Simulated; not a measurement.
# CH5NOSSe: ladder of methods at one geometry, by script

How do the methods compare on CH5NOSSe, in result and in cost? A script is to give a ladder of methods at one geometry; the system is CH5NOSSe.

Computed with an electronic-structure code, driven from Python. The levels of theory stand in the script.

### 1 The structure

Bond lengths: N1–C2 1.480 Å, C2–O3 1.393 Å, C2–S4 1.748 Å, C2–Se5 1.966 Å, N1–H6 0.996 Å, N1–H7 1.097 Å, O3–H8 0.976 Å, S4–H9 1.450 Å, Se5–H10 1.541 Å. Angles: N1–C2–O3 108.9°, N1–C2–S4 111.4°, N1–C2–Se5 110.8°, O3–C2–S4 109.4°, O3–C2–Se5 108.2°, S4–C2–Se5 108.1°, C2–N1–H6 111.0°, C2–N1–H7 105.5°, H6–N1–H7 104.2°, C2–O3–H8 107.4°, C2–S4–H9 96.4°, C2–Se5–H10 90.8°.

The script reads ch5nosse.xyz:

```xyz
10

N     0.45760    0.48960    0.92940
C    -0.22060   -0.07430   -0.25880
O     0.12320   -1.41850   -0.37840
S    -1.95810    0.07090   -0.13140
Se    0.35260    0.85440   -1.89460
H     1.44700    0.46920    0.81860
H     0.20840    1.55750    0.93040
H    -0.05690   -1.84430    0.48160
H    -2.08060   -0.57250    1.16280
H     1.81050    0.41690   -1.65660
```

### 2 The code

File ch5nosse.py:

```python
# -*- coding: utf-8 -*-
"""One geometry of CH5NOSSe, method by method."""

from dataclasses import dataclass
from pathlib import Path

import dft as az
import numpy as np


@dataclass(frozen=True)
class Settings:
    basis_set: str = "def2-SVP"


opts = Settings()

mol = az.Crystal.molecule_from_extxyz("ch5nosse.xyz")

calculation = (
    mol.calculation()
    .basis(gaussian=opts.basis_set)  # the orbital basis, by name
    .scf(lower_state_search="standard")
)

print("functional    E (Ha)        dipole (D)   HOMO (eV)  LUMO (eV)")
for name in ["b3lyp", "revpbe", "lda", "hf", "pbe"]:
    data = calculation.functional(name).forces().orbitals().run(threads=1, backend="cpu", runs_dir="runs").report
    lines = Path(data["orbitals_path"]).read_text().splitlines()
    field_of = lambda key: [line.split("=")[1].strip() for line in lines if line.startswith(key)]
    orbitals = [(27.211386 * float(e), s, float(n)) for e, s, n in zip(field_of("Ene="), field_of("Spin="), field_of("Occup="))]
    homo = max(e for e, _, n in orbitals if n > 0.5)
    lumo = min(e for e, _, n in orbitals if n < 0.5)
    dipole = 4.803205 * np.linalg.norm(data["charge_distribution"]["dipole_moment_e_ang"])
    print(f"{name:10s} {data['free_energy_ev'] / 27.211386246:14.6f} {dipole:9.3f} {homo:11.3f} {lumo:10.3f}")
```

### 3 The calls as engine input

The package turns the script's settings into the engine's input (first run):

```yaml
crystal:
  periodic: [false, false, false]
  atoms:
    - { symbol: "N", position_ang: [0.4576, 0.4896, 0.9294] }
    - { symbol: C, position_ang: [-0.2206, -0.0743, -0.2588] }
    - { symbol: O, position_ang: [0.1232, -1.4185, -0.3784] }
    - { symbol: S, position_ang: [-1.9581, 0.0709, -0.1314] }
    - { symbol: Se, position_ang: [0.3526, 0.8544, -1.8946] }
    - { symbol: H, position_ang: [1.447, 0.4692, 0.8186] }
    - { symbol: H, position_ang: [0.2084, 1.5575, 0.9304] }
    - { symbol: H, position_ang: [-0.0569, -1.8443, 0.4816] }
    - { symbol: H, position_ang: [-2.0806, -0.5725, 1.1628] }
    - { symbol: H, position_ang: [1.8105, 0.4169, -1.6566] }
basis:
  gaussian:
    orbitals: def2-SVP
hamiltonian:
  xc: b3lyp
scf:
  lower_state_search: standard
output:
  orbitals: {}
  forces: true
```

### 4 Launch

Run with:

```bash
$ python ch5nosse.py
```

Output:

```text
functional    E (Ha)        dipole (D)   HOMO (eV)  LUMO (eV)
b3lyp        -2970.297625     2.294      -6.171     -0.713
revpbe       -2969.928421     2.384      -5.124     -1.319
lda          -2964.110291     2.507      -5.232     -1.531
hf           -2966.859121     2.446      -9.367      2.942
pbe          -2969.527613     2.394      -5.149     -1.380
```

Run time: 23 s. Hardware: 1 thread of Arm Neoverse V1, shared host; peak memory 0.35 GiB.

### 5 Inputs of later runs

The engine's inputs for some of the other runs:

Run 2, against run 1:

```diff
@@ -18 +18 @@
-  xc: b3lyp
+  xc: revpbe
```

Run 3, against run 1:

```diff
@@ -18 +18 @@
-  xc: b3lyp
+  xc: lda
```

Run 5, against run 1:

```diff
@@ -18 +18 @@
-  xc: b3lyp
+  xc: pbe
```

### 6 The engine's runs

The 5 runs, in the order started:

```csv
run,functional,energy (eV),SCF cycles,CPU time (s)
1,b3lyp,-80825.9159,18,6.8
2,revpbe,-80815.8694,20,4.7
3,lda,-80657.5500,20,2.9
4,hf,-80732.3495,11,3.3
5,pbe,-80804.9629,20,4.8
```

Totals under unlike functionals or potentials can't be compared directly.

The fields below are those of run 1.

### 7 Pictures from the orbitals

The fields below are evaluated on a grid from the run's orbitals.

Frontier orbitals at B3LYP/def2-SVP, with the share of their density that lies nearest to each atom:

```csv
orbital,energy (eV),lies on
HOMO-1,-6.79,S4 61 %; O3 14 %; N1 7 %
HOMO,-6.17,Se5 63 %; N1 14 %; S4 9 %
LUMO,-0.71,Se5 33 %; H10 26 %; S4 15 %
```

ELF in a plane through or near 4 of the atoms.

Ten even steps from ' ' (0.00) to '@' (1.00):
```
                                                        
                                                        
                                                        
                      ..----..                          
                    --%%@@@@%%==                        
                    ==@@@@@@@@**                        
                    ::##@@@@%%++..      ..::..          
                    ..--####**--    ..++%%%%##::        
            ......    ..++**++--  ..==@@@@@@@@**..      
        ..--++++==::..::**##++++--::**@@@@@@@@%%--      
      ..++@@@@@@@@**--++**::====**==++%%@@@@@@++..      
      ::**@@@@@@@@##====**++--++--::==++++++==..        
      ..++@@@@@@@@**--::::::==--....--==--..            
        ..==****++==--..  ..----..  ..::::              
            ..::::--::    ..--==..                      
              ....::..      ..::                        
                                                        
                                                        
                                                        
                                                        
```
The map spans 10.1 Å across and 8.8 Å up, centred on the molecule. Atoms in the plane (x, y in Å): C2 (0.1, -0.2), H7 (-0.3, 1.8), H9 (2.4, 0.2), H10 (-2.4, -0.7).

log10 of the density (e/Å³) in the same plane.

Values, 10 rows by 14 columns:
```
-4.0 -4.0 -4.0 -4.0 -4.0 -4.0 -4.0 -4.0 -4.0 -4.0 -4.0 -4.0 -4.0 -4.0
-4.0 -4.0 -4.0 -4.0 -4.0 -3.4 -3.0 -3.1 -3.7 -4.0 -4.0 -4.0 -4.0 -4.0
-4.0 -4.0 -4.0 -4.0 -3.2 -1.8 -1.0 -1.1 -2.1 -3.1 -3.6 -3.9 -4.0 -4.0
-4.0 -4.0 -3.8 -2.9 -2.3 -1.1  0.1 -0.2 -1.2 -1.8 -2.0 -2.5 -3.3 -4.0
-4.0 -3.7 -2.6 -1.8 -1.4 -1.1 -0.2 -0.1 -0.8 -0.8 -0.5 -1.2 -2.5 -3.7
-4.0 -3.0 -1.8 -0.6 -0.2 -0.5  0.1  1.3 -0.2 -0.4 -0.3 -1.1 -2.4 -3.6
-4.0 -3.1 -1.8 -0.7 -0.3 -0.6 -0.5 -0.2 -0.6 -0.9 -1.3 -2.0 -3.1 -4.0
-4.0 -3.7 -2.7 -1.8 -1.4 -1.3 -1.3 -1.0 -1.3 -1.9 -2.4 -3.2 -4.0 -4.0
-4.0 -4.0 -4.0 -3.3 -2.8 -2.7 -2.9 -2.8 -3.2 -3.9 -4.0 -4.0 -4.0 -4.0
-4.0 -4.0 -4.0 -4.0 -4.0 -4.0 -4.0 -4.0 -4.0 -4.0 -4.0 -4.0 -4.0 -4.0
```
The map spans 10.1 Å across and 8.8 Å up, centred on the molecule. Atoms in the plane (x, y in Å): C2 (0.1, -0.2), H7 (-0.3, 1.8), H9 (2.4, 0.2), H10 (-2.4, -0.7).

On the surface of density 0.002 e/bohr³ the electrostatic potential runs from -1.45 V near O3 to 1.98 V near H8.

### 8 Summary of results

```
                                        quantity    value
                                   runs compared        5
HOMO-LUMO gap of the mean field (B3LYP/def2-SVP)  5.46 eV
```

What this shows: All 5 runs converged (11 to 20 cycles). The geometry is a force-field or estimated start, not a minimum of this method, and the basis set is short of its limit. A lower total doesn't mark the better method: functionals have no common bound, and MP2 and coupled cluster aren't variational. b3lyp holds the VWN-RPA fit, as in Gaussian; the form of ORCA and Turbomole is b3lyp5. Levels such as HOMO and LUMO are orbital energies: with these approximate functionals they aren't the ionisation energy and electron affinity, and their gap isn't the fundamental gap.
